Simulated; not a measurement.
**In₂H₄F₂: geometry optimisation**

The task: find the minimum of In₂H₄F₂ nearest to the start.

Program: an electronic-structure code. Level of theory: RKS B3LYP-D4/def2-SVP. These are calculated values, not measurements.

**1. The system as given**

SMILES `[F+]1[InH2-][F+][InH2-]1`, 8 atoms, charge 0, spin multiplicity 1.

Atoms are counted from 1 here; the program's logs count them from 0.

Bond lengths: F1–In2 2.170 Å, F1–In4 2.171 Å, In2–F3 2.171 Å, In2–H5 1.719 Å, In2–H6 1.719 Å, F3–In4 2.170 Å, In4–H7 1.719 Å, In4–H8 1.719 Å. Angles: In2–F1–In4 103.0°, F1–In2–F3 77.0°, F1–In2–H5 104.5°, F1–In2–H6 104.5°, F3–In2–H5 104.5°, F3–In2–H6 104.5°, H5–In2–H6 142.6°, In2–F3–In4 103.0°, F1–In4–F3 77.0°, F1–In4–H7 104.5°, F1–In4–H8 104.5°, F3–In4–H7 104.5°, F3–In4–H8 104.5°, H7–In4–H8 142.6°.

As a file:

```
F    -0.8490    0.1533    1.0394
In    0.1383    1.6878   -0.1353
F     0.8475   -0.1533   -1.0406
In   -0.1382   -1.6878    0.1354
H    -1.0767    2.2570   -1.2103
H     1.4440    2.2137    0.8518
H     1.0775   -2.2546    1.2109
H    -1.4433   -2.2161   -0.8513
```

**2. Relaxation**

Contents of input.yaml:

```yaml
crystal:
  periodic: [false, false, false]
  atoms:
    - { symbol: F, position_ang: [-0.848974, 0.153288, 1.039419] }
    - { symbol: In, position_ang: [0.138284, 1.687832, -0.135284] }
    - { symbol: F, position_ang: [0.847469, -0.153255, -1.040627] }
    - { symbol: In, position_ang: [-0.138223, -1.687849, 0.135365] }
    - { symbol: H, position_ang: [-1.076727, 2.256993, -1.210323] }
    - { symbol: H, position_ang: [1.444046, 2.213711, 0.851848] }
    - { symbol: H, position_ang: [1.077459, -2.254601, 1.210908] }
    - { symbol: H, position_ang: [-1.443324, -2.2161, -0.851317] }
basis:
  gaussian: { orbitals: def2-SVP }
hamiltonian:
  xc: { name: B3LYP }
  dispersion: d4
output:
  forces: true
relax:
  f_tol: 0.003
  max_steps: 120
```

Command:

```console
$ dft run input.yaml --threads 1 --pin off --max-ram 2560MiB --backend cpu --events-out ev --progress --plain --runs-dir out
```

Output:

```text
Warning: RAYON_NUM_THREADS=1 ignored (pool sized by the plan → 1); use --threads N
The last accepted step is kept in <dir> (removed where the run ends without a failure and the disk answers)
Engine: dft, x86_64-unknown-linux-gnu
Functional definition: B3LYP
  parameter a0 = 0.2
  parameter ax = 0.72
  parameter ac = 0.81
  exchange = (1 - a0 - ax)*slater_x + ax*b88_x + a0*exact_x
  correlation = (1 - ac)*vwn_rpa_c + ac*lyp_c
1230 factors; integrals over basis functions are off by at most 2.6e-4 eV
mean field evaluation 1: about -15843.5543 eV, gradient 5.1e1 eV
mean field evaluation 2: about -15832.1796 eV, gradient 1.0e2 eV
mean field evaluation 4: about -15847.9492 eV, gradient 1.7e0 eV
mean field evaluation 8: about -15847.9817 eV, gradient 3.5e-2 eV
mean field -15847.98171051 eV, -582.4025857136 hartree, gradient 4.9e-6 eV, S^2 0.000000; 0 other end points of the search recorded, 0 dependent functions left out
the calculation of the forces begins
reference -15847.98202619 eV, -582.4025973146 hartree; 32, 32 occupied and 68, 68 virtual orbitals, 1230 factors
relax step   1: F+E_penalty+E_count = -15848.24293373 eV  Δ(F+E_penalty+E_count) = +0.000e0 eV  max|allowed force component| = 1.870e-1 eV/Å  Δτ_max = 0.0000 Å  (25 SCF iters, accepted)
these checks for a lower state are left out or cut short: starts, cluster_reference, orbital_swaps, neighbouring_geometries, increment
1230 factors; integrals over basis functions are off by at most 2.5e-4 eV
mean field evaluation 16: about -15847.9541 eV, gradient 2.0e0 eV
mean field -15847.98587504 eV, -582.4027387570 hartree, gradient 3.5e-6 eV, S^2 0.000000; 0 other end points of the search recorded, 0 dependent functions left out
the calculation of the forces begins
reference -15847.98619042 eV, -582.4027503471 hartree; 32, 32 occupied and 68, 68 virtual orbitals, 1230 factors
relax step   2: F+E_penalty+E_count = -15848.24745050 eV  Δ(F+E_penalty+E_count) = -4.517e-3 eV  max|allowed force component| = 1.426e-1 eV/Å  Δτ_max = 0.0392 Å  (28 SCF iters, accepted)
these checks for a lower state are left out or cut short: starts, cluster_reference, orbital_swaps, neighbouring_geometries, increment
1230 factors; integrals over basis functions are off by at most 2.6e-4 eV
mean field -15847.98813066 eV, -582.4028216494 hartree, gradient 3.6e-6 eV, S^2 0.000000; 0 other end points of the search recorded, 0 dependent functions left out
the calculation of the forces begins
reference -15847.98844599 eV, -582.4028332379 hartree; 32, 32 occupied and 68, 68 virtual orbitals, 1230 factors
relax step   3: F+E_penalty+E_count = -15848.25009881 eV  Δ(F+E_penalty+E_count) = -2.648e-3 eV  max|allowed force component| = 2.207e-2 eV/Å  Δτ_max = 0.0149 Å  (28 SCF iters, accepted)
these checks for a lower state are left out or cut short: starts, cluster_reference, orbital_swaps, neighbouring_geometries, increment
1230 factors; integrals over basis functions are off by at most 2.6e-4 eV
mean field evaluation 32: about -15847.9883 eV, gradient 1.8e-5 eV
mean field -15847.98827816 eV, -582.4028270702 hartree, gradient 4.6e-5 eV, S^2 0.000000; 0 other end points of the search recorded, 0 dependent functions left out
the calculation of the forces begins
reference -15847.98859350 eV, -582.4028386586 hartree; 32, 32 occupied and 68, 68 virtual orbitals, 1230 factors
relax step   4: F+E_penalty+E_count = -15848.25015095 eV  Δ(F+E_penalty+E_count) = -5.213e-5 eV  max|allowed force component| = 7.790e-4 eV/Å  Δτ_max = 0.0016 Å  (19 SCF iters, accepted)
1230 factors; integrals over basis functions are off by at most 2.6e-4 eV
mean field -15847.98827816 eV, -582.4028270702 hartree, gradient 4.6e-5 eV, S^2 0.000000; 1 other end points of the search recorded, 0 dependent functions left out
the calculation of the forces begins
reference -15847.98859350 eV, -582.4028386586 hartree; 32, 32 occupied and 68, 68 virtual orbitals, 1230 factors
Total energy: -15848.25046628 eV, -582.4124623059 hartree
Atom 0 at    -0.833307     0.150277     1.020463 Å, force    -0.000148    -0.000131     0.000481 eV/Å
Atom 1 at     0.138542     1.689823    -0.135664 Å, force     0.000055     0.000686    -0.000312 eV/Å
Atom 2 at     0.832157    -0.150253    -1.021408 Å, force     0.000460     0.000124    -0.000226 eV/Å
Atom 3 at    -0.138486    -1.689820     0.135705 Å, force    -0.000307    -0.000677     0.000106 eV/Å
Atom 4 at    -1.068452     2.266400    -1.205031 Å, force    -0.000211     0.000676    -0.000252 eV/Å
Atom 5 at     1.437112     2.223781     0.844874 Å, force     0.000271     0.000768     0.000144 eV/Å
Atom 6 at     1.069117    -2.264582     1.205376 Å, force     0.000186    -0.000779     0.000220 eV/Å
Atom 7 at    -1.436673    -2.225606    -0.844326 Å, force    -0.000307    -0.000667    -0.000162 eV/Å
Dipole moment:     0.000192    -0.000004     0.000157 e Å
```

It took 22 s on 1 thread of Intel Xeon Platinum 8488C (Sapphire Rapids), shared host; peak memory 0.27 GiB.

Energy and force along the way:

| step | energy from step 1 (eV) | largest force component (eV/Å) |
| --- | --- | --- |
| 1 | 0.0000 | 0.1870 |
| 2 | -0.0045 | 0.1426 |
| 3 | -0.0072 | 0.0221 |
| 4 | -0.0072 | 0.0008 |

Bond lengths before and after, largest changes first:

| bond | before (Å) | after (Å) | change (Å) |
| --- | --- | --- | --- |
| F1–In4 | 2.171 | 2.157 | -0.014 |
| In2–F3 | 2.171 | 2.157 | -0.014 |
| F3–In4 | 2.170 | 2.157 | -0.013 |
| F1–In2 | 2.170 | 2.157 | -0.013 |
| In2–H6 | 1.719 | 1.713 | -0.007 |
| In2–H5 | 1.719 | 1.713 | -0.007 |
| In4–H8 | 1.719 | 1.713 | -0.007 |
| In4–H7 | 1.719 | 1.713 | -0.007 |

**3. What came out**

| quantity | value |
| --- | --- |
| energy gained | 0.0072 eV |
| root mean square move | 0.016 Å |
| dipole moment | 0.00 D |

Bond lengths: F1–In2 2.157 Å, F1–In4 2.157 Å, In2–F3 2.157 Å, In2–H5 1.713 Å, In2–H6 1.713 Å, F3–In4 2.157 Å, In4–H7 1.713 Å, In4–H8 1.713 Å. Angles: In2–F1–In4 104.1°, F1–In2–F3 75.9°, F1–In2–H5 104.9°, F1–In2–H6 104.9°, F3–In2–H5 104.9°, F3–In2–H6 104.9°, H5–In2–H6 141.9°, In2–F3–In4 104.1°, F1–In4–F3 75.9°, F1–In4–H7 104.9°, F1–In4–H8 104.9°, F3–In4–H7 104.9°, F3–In4–H8 104.9°, H7–In4–H8 141.9°. No frequencies were computed here.
